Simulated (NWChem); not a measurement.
System: CBr3F; SMILES FC(Br)(Br)Br

All runs: NWChem. Pople sets run with spherical d functions. This build's default masses of Se (78.918 u) and Br (79.917 u) are each other's, which moves their modes by up to 0.6 %. Each level has its own optimisation; frequencies are unscaled.

```
level                                 r C–F (Å)  r Br–C (Å)  highest harmonic frequency (cm⁻¹)  lowest (cm⁻¹)  zero-point energy (kcal/mol)  dipole (D)
------------------------------------  ---------  ----------  ---------------------------------  -------------  ----------------------------  ----------
Hartree-Fock/STO-3G                       1.370       1.950                               1359            168                           7.1        0.13
Hartree-Fock/3-21G                        1.365       1.976                               1193            154                           6.2        1.14
Hartree-Fock/6-31G*                       1.323       1.931                                ___            ___                           6.6         ___
B3LYP/6-31G*                              1.334       1.964                               1137            144                           5.8        0.28
LDA (Slater exchange, VWN5)/def2-SVP      1.318       1.931                               1173            146                           5.9        0.30
PBE/def2-SVP                              1.336       1.961                               1110            142                           5.7        0.30
BLYP/def2-SVP                             1.341       1.987                               1084            138                           5.5        0.29
PBE0/def2-SVP                             1.324       1.936                               1169            151                           6.0        0.43
```

**Question.** Some entries are withheld; supply them.

**Answer.** 
- Hartree-Fock/6-31G*, highest harmonic frequency (cm⁻¹): 1245
- Hartree-Fock/6-31G*, lowest (cm⁻¹): 163
- Hartree-Fock/6-31G*, dipole (D): 0.58
